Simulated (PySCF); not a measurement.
# IrBr6−: ligand-field states, part 2 of 3

PySCF 2.14.0. Atoms count from 0.

## Step 4: Ligand-field states: state-averaged CASSCF (bond length × 0.95) in water

The job: settings as JSON, then the geometry in Å.

```
{"job": {"kind": "lf", "basis": {"metal": "x2c-TZVPall", "ligand": "x2c-SVPall"}, "nevpt": true, "solvent": "water", "reuse": true}, "charge": -1, "metal": "Ir", "open_shell": "d4"}
Ir     0.000000     0.000000     0.000000
Br     0.000000     0.000000     2.308500
Br     0.000000     0.000000    -2.308500
Br     2.308500     0.000000     0.000000
Br    -2.308500     0.000000     0.000000
Br     0.000000     2.308500     0.000000
Br    -0.000000    -2.308500     0.000000
```

Method: state-averaged CASSCF of the metal d shell, SC-NEVPT2 on the averaged canonical orbitals, state-interaction spin-orbit coupling.

Log:

```text
basis functions 273, electrons 288, active (4e, 5o)
start from the orbitals of the previous structure
stage 1: DIIS on the effective Fock matrix, level shift 0.30
cycle   1  E = -33447.3761335291  dE = -3.345e+04  max|g| = 7.214e+01
cycle   2  E = -33449.3471561223  dE = -1.971e+00  max|g| = 3.192e-01
cycle   3  E = -33450.2397179672  dE = -8.926e-01  max|g| = 4.316e-01
cycle   4  E = -33449.4201940488  dE =  8.195e-01  max|g| = 1.583e-01
cycle   5  E = -33449.5157681722  dE = -9.557e-02  max|g| = 1.395e-01
cycle   6  E = -33449.4149539754  dE =  1.008e-01  max|g| = 2.184e-01
cycle   7  E = -33449.5084693095  dE = -9.352e-02  max|g| = 1.252e-01
cycle   8  E = -33449.4355201795  dE =  7.295e-02  max|g| = 1.869e-01
cycle   9  E = -33449.5180087708  dE = -8.249e-02  max|g| = 1.515e-01
cycle  10  E = -33449.4831741460  dE =  3.483e-02  max|g| = 2.099e-01
cycle  11  E = -33449.5393167952  dE = -5.614e-02  max|g| = 2.365e-01
cycle  12  E = -33449.5038581166  dE =  3.546e-02  max|g| = 2.032e-01
cycle  13  E = -33449.5269480733  dE = -2.309e-02  max|g| = 2.380e-01
cycle  14  E = -33450.0225912730  dE = -4.956e-01  max|g| = 1.849e-01
cycle  15  E = -33450.1925340774  dE = -1.699e-01  max|g| = 2.676e-01
stage 2: quasi-Newton rotations from the point of smallest gradient
cycle  17  E = -33449.6908774808  dE = -1.824e-01  max|g| = 3.655e-01
cycle  18  E = -33449.9840525768  dE = -2.932e-01  max|g| = 4.843e-01
cycle  20  E = -33450.2860038410  dE = -3.020e-01  max|g| = 2.792e-01
cycle  21  E = -33450.4194789589  dE = -1.335e-01  max|g| = 8.663e-02
cycle  24  E = -33450.4287762088  dE = -9.297e-03  max|g| = 5.610e-02
cycle  25  E = -33450.4374388570  dE = -8.663e-03  max|g| = 1.655e-02
cycle  26  E = -33450.4381645923  dE = -7.257e-04  max|g| = 6.911e-03
cycle  27  E = -33450.4382436375  dE = -7.905e-05  max|g| = 1.927e-03
cycle  28  E = -33450.4382481632  dE = -4.526e-06  max|g| = 2.943e-04
cycle  29  E = -33450.4382483439  dE = -1.807e-07  max|g| = 5.146e-05
cycle  30  E = -33450.4382483534  dE = -9.575e-09  max|g| = 2.467e-05
cycle  31  E = -33450.4382483541  dE = -6.912e-10  max|g| = 3.201e-06
converged average energy = -33450.4382483541

 mult deg   label        CASSCF/cm-1   NEVPT2/cm-1
   3   3   3T1g                0.0           0.0
   1   3   1T2g             5178.3        4859.4
   1   2   1Eg              6846.2        5535.8
   1   1   1A1g            13974.3       11505.8
   5   2   5Eg             27606.8       28573.6
   3   2   3Eg             35032.2       34809.5
   3   3   3T1g            36646.0       36357.1
   3   3   3T2g            36919.2       36794.5
   3   1   3A1g            37303.0       37037.4
   3   1   3A2g            38014.4       37376.1
   3   2   3Eg             38183.6       37400.7
   1   1   1A2g            40071.1       39411.4
   1   3   1T2g            40175.6       39494.3
   1   3   1T1g            40961.8       39873.6
   1   2   1Eg             41529.3       40314.6
   1   1   1A1g            43948.1       41716.5
   3   3   3T2g            46802.1       42366.1
   3   3   3T1g            46904.9       42712.3
   1   3   1T1g            50516.0       45453.4
   1   3   1T2g            51287.8       45957.2
   5   3   5T2g            65566.5       65503.1
   3   3   3T2g            73251.1       71243.4
   3   3   3T1g            73739.8       71395.8
   3   3   3T2g            76950.0       72267.1
   3   3   3T1g            75851.8       72700.3
   3   2   3Eg             76451.7       72894.6
   1   3   1T2g            76601.1       73979.2
   1   2   1Eg             78216.8       74915.4
   1   1   1A1g            78823.0       75036.0
   1   3   1T2g            80479.0       75704.8
   1   3   1T1g            82564.6       76600.5
   1   1   1A2g            83841.9       77132.2
   3   3   3T1g            86738.9       77368.8
   3   1   3A2g            85009.8       78011.3
   1   2   1Eg             88514.1       79922.8
   1   3   1T2g            92784.8       81732.5
   1   2   1Eg            100575.8       84195.9
   1   1   1A1g           104572.5       86838.4
   3   3   3T1g           113504.5      106151.5
   3   3   3T2g           118060.9      107825.4
   1   3   1T1g           116218.4      108579.1
   1   3   1T2g           123059.0      110485.6
   1   1   1A1g           157310.8      141311.8

spin-orbit levels / cm-1
      0.00  x1  3T1g 0.89 1A1g 0.09
   3346.86  x3  3T1g 0.98
   5358.48  x3  3T1g 0.75 1T2g 0.23
   5582.15  x2  3T1g 0.80 1Eg 0.18
  11253.46  x3  1T2g 0.75 3T1g 0.24
  11702.90  x2  1Eg 0.80 3T1g 0.18
  18111.70  x1  1A1g 0.89 3T1g 0.09
  32935.28  x1  5Eg 0.85 3T1g 0.08 3T1g 0.04
  32956.18  x3  5Eg 0.87 3T1g 0.04 3T1g 0.03
  32998.39  x2  5Eg 0.89 3T2g 0.04
  33018.67  x3  5Eg 0.91 3T2g 0.04
  33046.80  x1  5Eg 0.92 3T2g 0.05
  37573.77  x3  3Eg 0.50 3T1g 0.18 3T2g 0.13
  38942.96  x3  3Eg 0.67 3Eg 0.09 1T2g 0.05
  39526.58  x1  3T1g 0.84 5Eg 0.11
  39911.00  x3  3T1g 0.40 3T2g 0.16 3A1g 0.13
  40525.86  x2  3T2g 0.77 3T1g 0.06 5Eg 0.06
  41002.52  x3  3Eg 0.37 3T2g 0.23 3Eg 0.14
  41448.36  x3  3T2g 0.55 3Eg 0.29 3T1g 0.09
  41837.92  x3  3A2g 0.60 3Eg 0.12 3T1g 0.10
  42435.33  x3  3T1g 0.57 3A2g 0.17 3Eg 0.07
  42453.36  x3  3A1g 0.70 3T1g 0.14 3Eg 0.12
  42629.42  x2  3T1g 0.87 1Eg 0.04 3T2g 0.03
  42863.45  x3  3Eg 0.75 3T2g 0.10 3T1g 0.06
  43409.79  x3  3T2g 0.43 3Eg 0.23 3T1g 0.19
```

It took 4.8 min on 1 thread of Arm Neoverse N1, shared host; peak memory 0.67 GiB.

Warnings kept with the result: an active orbital is not mainly the metal shell.

An active orbital is only 47 % metal, under the run's own bar for a metal shell, so levels, ζ, ground spin and magnetism of this run may not be those of the metal's shell and are not read here.

## Step 5: Ligand-field states: state-averaged CASSCF (bond length × 0.98) in water

The job: settings as JSON, then the geometry in Å.

```
{"job": {"kind": "lf", "basis": {"metal": "x2c-TZVPall", "ligand": "x2c-SVPall"}, "nevpt": true, "solvent": "water", "reuse": true}, "charge": -1, "metal": "Ir", "open_shell": "d4"}
Ir     0.000000     0.000000     0.000000
Br     0.000000     0.000000     2.381400
Br     0.000000     0.000000    -2.381400
Br     2.381400     0.000000     0.000000
Br    -2.381400     0.000000     0.000000
Br     0.000000     2.381400     0.000000
Br    -0.000000    -2.381400     0.000000
```

With the program's defaults for keys left out, this is: state-averaged CASSCF of the metal d shell, SC-NEVPT2 on the averaged canonical orbitals, state-interaction spin-orbit coupling.

Log:

```text
basis functions 273, electrons 288, active (4e, 5o)
start from the orbitals of the previous structure
stage 1: DIIS on the effective Fock matrix, level shift 0.30
cycle   1  E = -33448.2772182462  dE = -3.345e+04  max|g| = 6.273e+01
cycle   2  E = -33449.5335270563  dE = -1.256e+00  max|g| = 2.770e-01
cycle   3  E = -33450.3323640244  dE = -7.988e-01  max|g| = 3.224e-01
cycle   4  E = -33449.5852237407  dE =  7.471e-01  max|g| = 1.621e-01
cycle   5  E = -33449.7486756944  dE = -1.635e-01  max|g| = 1.913e-01
cycle   6  E = -33449.5460711917  dE =  2.026e-01  max|g| = 2.638e-01
cycle   7  E = -33449.7451046908  dE = -1.990e-01  max|g| = 2.164e-01
cycle   8  E = -33449.5638562376  dE =  1.812e-01  max|g| = 2.343e-01
cycle   9  E = -33449.7220891752  dE = -1.582e-01  max|g| = 1.765e-01
cycle  10  E = -33449.5655392895  dE =  1.565e-01  max|g| = 2.492e-01
cycle  11  E = -33449.7054703862  dE = -1.399e-01  max|g| = 1.691e-01
cycle  12  E = -33449.6463441073  dE =  5.913e-02  max|g| = 2.809e-01
cycle  13  E = -33450.1954499183  dE = -5.491e-01  max|g| = 4.683e-01
cycle  14  E = -33450.4032265405  dE = -2.078e-01  max|g| = 3.277e-01
cycle  15  E = -33450.4706793870  dE = -6.745e-02  max|g| = 1.995e-01
stage 2: quasi-Newton rotations from the point of smallest gradient
cycle  18  E = -33449.6212538285  dE = -3.603e-02  max|g| = 3.713e-02
cycle  19  E = -33449.6467429779  dE = -2.549e-02  max|g| = 9.899e-02
cycle  20  E = -33449.7920525486  dE = -1.453e-01  max|g| = 2.872e-01
cycle  22  E = -33450.1229515575  dE = -3.309e-01  max|g| = 3.623e-01
cycle  23  E = -33450.3913115310  dE = -2.684e-01  max|g| = 1.839e-01
cycle  25  E = -33450.4833190002  dE = -9.201e-02  max|g| = 1.380e-01
cycle  27  E = -33450.5022772702  dE = -1.896e-02  max|g| = 3.634e-02
cycle  28  E = -33450.5090882811  dE = -6.811e-03  max|g| = 1.836e-02
cycle  29  E = -33450.5094879760  dE = -3.997e-04  max|g| = 8.520e-03
cycle  30  E = -33450.5095732010  dE = -8.523e-05  max|g| = 1.090e-03
cycle  31  E = -33450.5095749489  dE = -1.748e-06  max|g| = 2.174e-04
cycle  32  E = -33450.5095751067  dE = -1.578e-07  max|g| = 1.484e-04
cycle  33  E = -33450.5095751178  dE = -1.106e-08  max|g| = 3.229e-05
cycle  34  E = -33450.5095751187  dE = -9.532e-10  max|g| = 7.492e-06
converged average energy = -33450.5095751187

 mult deg   label        CASSCF/cm-1   NEVPT2/cm-1
   3   3   3T1g                0.0           0.0
   1   3   1T2g             5396.0        5205.7
   1   2   1Eg              6969.1        5791.9
   1   1   1A1g            14253.2       12156.2
   5   2   5Eg             23150.0       25210.6
   3   2   3Eg             30763.3       31619.8
   3   3   3T1g            32548.2       33464.6
   3   3   3T2g            32837.5       33905.1
   3   1   3A1g            33289.7       34166.9
   3   1   3A2g            33976.4       34532.1
   3   2   3Eg             34164.7       34551.6
   1   1   1A2g            36095.5       36598.8
   1   3   1T2g            36136.0       36645.8
   1   3   1T1g            36966.1       37091.7
   1   2   1Eg             37594.3       37529.5
   1   1   1A1g            40273.5       39083.7
   3   3   3T2g            42842.4       39704.5
   3   3   3T1g            42912.3       40069.7
   1   3   1T1g            46633.0       42846.9
   1   3   1T2g            47437.0       43421.6
   5   3   5T2g            57448.5       59158.7
   3   3   3T2g            65307.0       64942.4
   3   3   3T1g            65805.9       65077.5
   3   3   3T2g            68990.9       65948.7
   3   3   3T1g            68151.8       66572.0
   3   2   3Eg             68573.8       66809.7
   1   3   1T2g            68734.8       67726.3
   1   2   1Eg             70419.0       68748.4
   1   1   1A1g            71066.2       68882.8
   1   3   1T2g            72815.3       69555.4
   1   3   1T1g            74923.6       70490.5
   1   1   1A2g            76037.7       71042.6
   3   3   3T1g            78832.0       71102.8
   3   1   3A2g            77595.4       72104.3
   1   2   1Eg             80942.9       73909.2
   1   3   1T2g            85263.3       75663.5
   1   2   1Eg             93033.2       78290.1
   1   1   1A1g            97193.0       81058.8
   3   3   3T1g           102220.9       95978.5
   3   3   3T2g           106777.6       97649.8
   1   3   1T1g           104955.0       98418.9
   1   3   1T2g           111902.2      100175.1
   1   1   1A1g           143023.1      126308.9

spin-orbit levels / cm-1
      0.00  x1  3T1g 0.88 1A1g 0.09
   3405.24  x3  3T1g 0.98
   5506.53  x3  3T1g 0.76 1T2g 0.22
   5712.23  x2  3T1g 0.81 1Eg 0.17
  11661.75  x3  1T2g 0.76 3T1g 0.22
  12040.53  x2  1Eg 0.81 3T1g 0.18
  18839.11  x1  1A1g 0.88 3T1g 0.09
  29757.33  x1  5Eg 0.85 3T1g 0.07 3T1g 0.04
  29767.83  x3  5Eg 0.87 3T1g 0.04 3T1g 0.03
  29801.37  x2  5Eg 0.89 3T2g 0.04
  29811.59  x3  5Eg 0.91 3T2g 0.04
  29830.85  x1  5Eg 0.93 3T2g 0.05
  34603.68  x3  3Eg 0.53 3T1g 0.16 3T2g 0.12
  35932.26  x3  3Eg 0.71 3Eg 0.07 1T2g 0.05
  36714.00  x1  3T1g 0.85 5Eg 0.10
  37079.75  x3  3T1g 0.42 3T2g 0.14 3A1g 0.13
  37718.13  x2  3T2g 0.77 3T1g 0.06 5Eg 0.05
  38231.72  x3  3Eg 0.38 3T2g 0.24 1T2g 0.12
  38572.30  x3  3T2g 0.57 3Eg 0.26 3T1g 0.09
  39060.64  x3  3A2g 0.61 3T1g 0.10 3Eg 0.10
  39682.84  x3  3T1g 0.56 3A2g 0.18 3Eg 0.08
  39696.09  x3  3A1g 0.70 3T1g 0.15 3Eg 0.11
  39884.56  x2  3T1g 0.87 1Eg 0.04 3T2g 0.04
  40134.21  x3  3Eg 0.76 3T2g 0.10 3T1g 0.05
  40678.60  x3  3T2g 0.42 3Eg 0.24 3T1g 0.20
```

Wall time 5 min (1 thread of Arm Neoverse N1, shared host); peak memory 0.66 GiB.

Warnings kept with the result: an active orbital is not mainly the metal shell.

An active orbital is only 48 % metal, under the run's own bar for a metal shell, so levels, ζ, ground spin and magnetism of this run may not be those of the metal's shell and are not read here.

## Step 6: Ligand-field states: state-averaged CASSCF (bond length × 1.02) in water

The job: settings as JSON, then the geometry in Å.

```
{"job": {"kind": "lf", "basis": {"metal": "x2c-TZVPall", "ligand": "x2c-SVPall"}, "nevpt": true, "solvent": "water", "reuse": true}, "charge": -1, "metal": "Ir", "open_shell": "d4"}
Ir     0.000000     0.000000     0.000000
Br     0.000000     0.000000     2.478600
Br     0.000000     0.000000    -2.478600
Br     2.478600     0.000000     0.000000
Br    -2.478600     0.000000     0.000000
Br     0.000000     2.478600     0.000000
Br    -0.000000    -2.478600     0.000000
```

With the program's defaults for keys left out, this is: state-averaged CASSCF of the metal d shell, SC-NEVPT2 on the averaged canonical orbitals, state-interaction spin-orbit coupling.

Log:

```text
basis functions 273, electrons 288, active (4e, 5o)
start from the orbitals of the previous structure
stage 1: DIIS on the effective Fock matrix, level shift 0.30
cycle   1  E = -33447.9397237931  dE = -3.345e+04  max|g| = 6.744e+01
cycle   2  E = -33449.6743679510  dE = -1.735e+00  max|g| = 2.831e-01
cycle   3  E = -33450.3422457190  dE = -6.679e-01  max|g| = 4.299e-01
cycle   4  E = -33449.7106040388  dE =  6.316e-01  max|g| = 2.180e-01
cycle   5  E = -33449.7512222107  dE = -4.062e-02  max|g| = 4.507e-01
cycle   6  E = -33450.1126279736  dE = -3.614e-01  max|g| = 4.867e-01
cycle   7  E = -33450.4040935251  dE = -2.915e-01  max|g| = 3.620e-01
cycle   8  E = -33450.5173750649  dE = -1.133e-01  max|g| = 2.042e-01
cycle   9  E = -33450.5485090348  dE = -3.113e-02  max|g| = 7.954e-02
cycle  10  E = -33450.5551093981  dE = -6.600e-03  max|g| = 4.662e-02
...
cycle  34  E = -33450.5579375313  dE = -4.363e-08  max|g| = 3.419e-04
cycle  35  E = -33450.5579375655  dE = -3.423e-08  max|g| = 2.973e-04
cycle  36  E = -33450.5579375952  dE = -2.970e-08  max|g| = 2.521e-04
cycle  37  E = -33450.5579376162  dE = -2.098e-08  max|g| = 2.145e-04
cycle  38  E = -33450.5579376314  dE = -1.514e-08  max|g| = 1.826e-04
cycle  39  E = -33450.5579376423  dE = -1.097e-08  max|g| = 1.556e-04
cycle  40  E = -33450.5579376502  dE = -7.851e-09  max|g| = 1.329e-04
stage 2: quasi-Newton rotations from the point of smallest gradient
cycle  43  E = -33450.5579376690  dE = -1.879e-08  max|g| = 2.063e-05
cycle  44  E = -33450.5579376707  dE = -1.746e-09  max|g| = 1.019e-05
cycle  45  E = -33450.5579376713  dE = -5.530e-10  max|g| = 6.571e-06
converged average energy = -33450.5579376713

 mult deg   label        CASSCF/cm-1   NEVPT2/cm-1
   3   3   3T1g                0.0           0.0
   1   3   1T2g             5640.9        5644.5
   1   2   1Eg              7115.8        6123.0
   1   1   1A1g            14481.4       13018.2
   5   2   5Eg             17889.4       21765.6
   3   2   3Eg             25630.9       28275.4
   3   3   3T1g            27717.5       30612.3
   3   3   3T2g            28021.5       31057.2
   3   1   3A1g            28534.0       31321.4
   3   1   3A2g            29168.0       31717.5
   3   2   3Eg             29374.0       31727.9
   1   1   1A2g            31345.8       33775.9
   1   3   1T2g            31323.0       33791.0
   1   3   1T1g            32192.7       34323.1
   1   2   1Eg             32872.4       34725.6
   1   1   1A1g            35926.8       36461.5
   3   3   3T2g            38118.5       37053.9
   3   3   3T1g            38127.1       37445.4
   1   3   1T1g            41947.4       40216.3
   1   3   1T2g            42773.7       40882.0
   5   3   5T2g            48118.7       52498.5
   3   3   3T2g            56084.0       58184.7
   3   3   3T1g            56613.0       58289.6
   3   3   3T2g            59735.8       59105.5
   3   3   3T1g            59276.1       60058.6
   3   2   3Eg             59483.3       60367.0
   1   3   1T2g            59570.0       60964.7
   1   2   1Eg             61407.9       62170.4
   1   1   1A1g            62106.9       62319.7
   1   3   1T2g            63909.5       62918.0
   1   3   1T1g            66056.2       63896.4
   3   3   3T1g            69566.1       64119.7
   1   1   1A2g            66980.8       64493.3
   3   1   3A2g            69053.6       65801.1
   1   2   1Eg             72152.2       67388.3
   1   3   1T2g            76469.5       68943.1
   1   2   1Eg             84198.2       71709.7
   1   1   1A1g            88540.8       74586.6
   1   1   1A1g           127443.8       76009.3
   3   3   3T1g            89539.1       84175.2
   3   3   3T2g            94064.5       85777.0
   1   3   1T1g            92255.3       86569.3
   1   3   1T2g            99264.4       87945.4

spin-orbit levels / cm-1
      0.00  x1  3T1g 0.88 1A1g 0.08
   3454.89  x3  3T1g 0.97
   5660.52  x3  3T1g 0.77 1T2g 0.20
   5847.88  x2  3T1g 0.81 1Eg 0.16
  12137.32  x3  1T2g 0.77 3T1g 0.21
  12430.07  x2  1Eg 0.82 3T1g 0.16
  19723.52  x1  1A1g 0.87 3T1g 0.09
  26503.71  x1  5Eg 0.85 3T1g 0.06 3T1g 0.03
  26504.45  x1  5Eg 0.87 3T1g 0.03 3T1g 0.03
  26504.47  x2  5Eg 0.87 3T1g 0.03 3T1g 0.03
  26523.52  x2  5Eg 0.91 3T2g 0.03
  26523.54  x1  5Eg 0.91 3T2g 0.03
  26528.34  x1  5Eg 0.90 3T2g 0.03
  26528.35  x1  5Eg 0.90 3T2g 0.03
  26529.60  x1  5Eg 0.93 3T2g 0.05
  31537.56  x3  3Eg 0.58 3T1g 0.13 3T2g 0.10
  32770.05  x1  3Eg 0.76 3Eg 0.05 1T2g 0.05
  32770.07  x2  3Eg 0.76 3Eg 0.05 1T2g 0.05
  33935.42  x1  3T1g 0.84 5Eg 0.09
  34252.07  x3  3T1g 0.45 3A1g 0.14 3T2g 0.11
  34925.22  x1  3T2g 0.76 3T1g 0.07 5Eg 0.05
  34925.24  x1  3T2g 0.76 3T1g 0.07 5Eg 0.05
  35476.45  x3  3Eg 0.39 3T2g 0.25 1T2g 0.13
  35667.96  x3  3T2g 0.61 3Eg 0.22 3T1g 0.08
  36289.34  x3  3A2g 0.62 3T1g 0.11 3Eg 0.08
  36938.03  x3  3T1g 0.53 3A2g 0.18 3Eg 0.09
  36945.64  x3  3A1g 0.70 3T1g 0.15 3Eg 0.11
  37164.89  x1  3T1g 0.87 1Eg 0.04 3T2g 0.04
  37164.90  x1  3T1g 0.87 1Eg 0.04 3T2g 0.04
  37416.97  x3  3Eg 0.76 3T2g 0.11 3T1g 0.05
```

It took 6.3 min on 1 thread of Arm Neoverse N1, shared host; peak memory 0.66 GiB.

Warnings kept with the result: an active orbital is not mainly the metal shell.

An active orbital is only 47 % metal, under the run's own bar for a metal shell, so levels, ζ, ground spin and magnetism of this run may not be those of the metal's shell and are not read here.

[end of part 2 of 3]
